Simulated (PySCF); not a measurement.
**GeH2 (SMILES [GeH2]) at FCI/STO-6G**

Aim: the energy change on altering one bond length of GeH2 at FCI/STO-6G, from 2 runs. 

Program for the calculation: PySCF 2.14.0.

**1. Starting point**

GeH2 has 3 atoms, charge 0, and is taken as a singlet. As SMILES, `[GeH2]`. The shape is that of a PBE0-D4/def2-TZVP optimisation.

Bond lengths: Ge1–H2 1.595 Å, Ge1–H3 1.594 Å. Angles: H2–Ge1–H3 90.6°.

**2. A single-point energy at FCI/STO-6G**

The input, start.xyz:

```xyz
3
GeH2
Ge    -0.570100     0.405100    -0.263700
H      0.783000     0.743600     0.509000
H     -0.212900    -1.148700    -0.245300
```

The input, input.py:

```python
from pyscf import gto, scf, mcscf
from pyscf import fci

mol = gto.Mole()
mol.atom = 'start.xyz'
mol.max_memory = 1860
mol.verbose = 3
mol.basis = 'sto-6g'
mol.build()

mf = scf.RHF(mol)
mf.conv_tol = 1e-10
mf.kernel()
if not mf.converged:
    mf = mf.newton().run(mf.mo_coeff, mf.mo_occ)

cas = mcscf.CASCI(mf, mf.mo_coeff.shape[-1] - 9, (mol.nelec[0] - 9, mol.nelec[1] - 9))  # full CI above the frozen core
cas.fcisolver = fci.direct_spin0.FCI(mol)  # even spin states alone
cas.kernel()
print('<S^2> = %.4f' % cas.fcisolver.spin_square(cas.ci, cas.ncas, cas.nelecas)[0])
e_final = cas.e_tot
print('E(%s) = %.9f' % ('FCI', e_final))
```

The run is started by

```console
$ OMP_NUM_THREADS=1 python input.py
```

What it wrote:

```text
converged SCF energy = -2065.34710397921
CASCI E = -2065.40040262793  E(CI) = -101.770542560922  S^2 = 0.0000000
<S^2> = 0.0000
E(FCI) = -2065.400402628
```

Run time: 1.3 s. Hardware: 1 thread of Arm Neoverse V1, shared host; peak memory 0.12 GiB.

**3. The distorted shape**

The input, run.py:

```python
from pyscf import gto, scf, mcscf
from pyscf import fci

mol = gto.M(
    atom='''
Ge      -0.840689       0.337408      -0.418222
H        0.783000       0.743600       0.509000
H       -0.483489      -1.216392      -0.399822
''',
    max_memory=1860,
    basis='sto-6g',
    verbose=3,
)

myscf = scf.RHF(mol)
myscf.conv_tol = 1e-10
myscf.kernel()
if not myscf.converged:
    myscf = myscf.newton().run(myscf.mo_coeff, myscf.mo_occ)

cas = mcscf.CASCI(myscf, myscf.mo_coeff.shape[-1] - 9, (mol.nelec[0] - 9, mol.nelec[1] - 9))  # full CI above the frozen core
cas.fcisolver = fci.direct_spin0.FCI(mol)  # even spin states alone
cas.kernel()
print('<S^2> = %.4f' % cas.fcisolver.spin_square(cas.ci, cas.ncas, cas.nelecas)[0])
e_final = cas.e_tot
print('E = %.10f Eh' % e_final)
```

The run is started by

```console
$ OMP_NUM_THREADS=1 python run.py
```

What it wrote:

```text
converged SCF energy = -2065.30109952366
CASCI E = -2065.36695137476  E(CI) = -100.936045860727  S^2 = 0.0000000
<S^2> = 0.0000
E = -2065.3669513748 Eh
```

Wall time 1.3 s (1 thread of Arm Neoverse V1, shared host); peak memory 0.12 GiB.

**4. Outcome**

Level: FCI/STO-6G, 9 core orbitals frozen.

| quantity | value |
| --- | --- |
| first shape: total energy | -2065.40040 Eh |
| first shape: dipole moment (Hartree–Fock density) | 0.31 D |
| first shape: HOMO energy (Hartree–Fock orbitals) | -6.28 eV |
| first shape: LUMO energy (Hartree–Fock orbitals) | 4.66 eV |
| first shape: HOMO–LUMO gap (Hartree–Fock orbitals) | 10.93 eV |
| first shape: correlation energy (9 core orbitals frozen) | -53.3 mEh |
| distorted shape: total energy | -2065.36695 Eh |
| distorted shape: dipole moment (Hartree–Fock density) | 0.49 D |
| distorted shape: HOMO energy (Hartree–Fock orbitals) | -6.24 eV |
| distorted shape: LUMO energy (Hartree–Fock orbitals) | 4.55 eV |
| distorted shape: HOMO–LUMO gap (Hartree–Fock orbitals) | 10.78 eV |
| distorted shape: correlation energy (9 core orbitals frozen) | -65.9 mEh |
| energy change with the Ge1–H2 bond stretched from 1.595 to 1.913 Å | 0.910 eV |

**Reading.** With the Ge1–H2 bond stretched from 1.595 to 1.913 Å the energy rises by 0.91 eV (87.8 kJ/mol). The first shape isn't relaxed at this level, so the change isn't measured from a minimum. The minimal basis adds a large error of its own. Mulliken charges (first shape) of the mean-field density run from -0.19 on H2 to +0.38 on Ge1. Mulliken charges (distorted shape) of the mean-field density run from -0.21 on H2 to +0.40 on Ge1; they depend strongly on the basis.
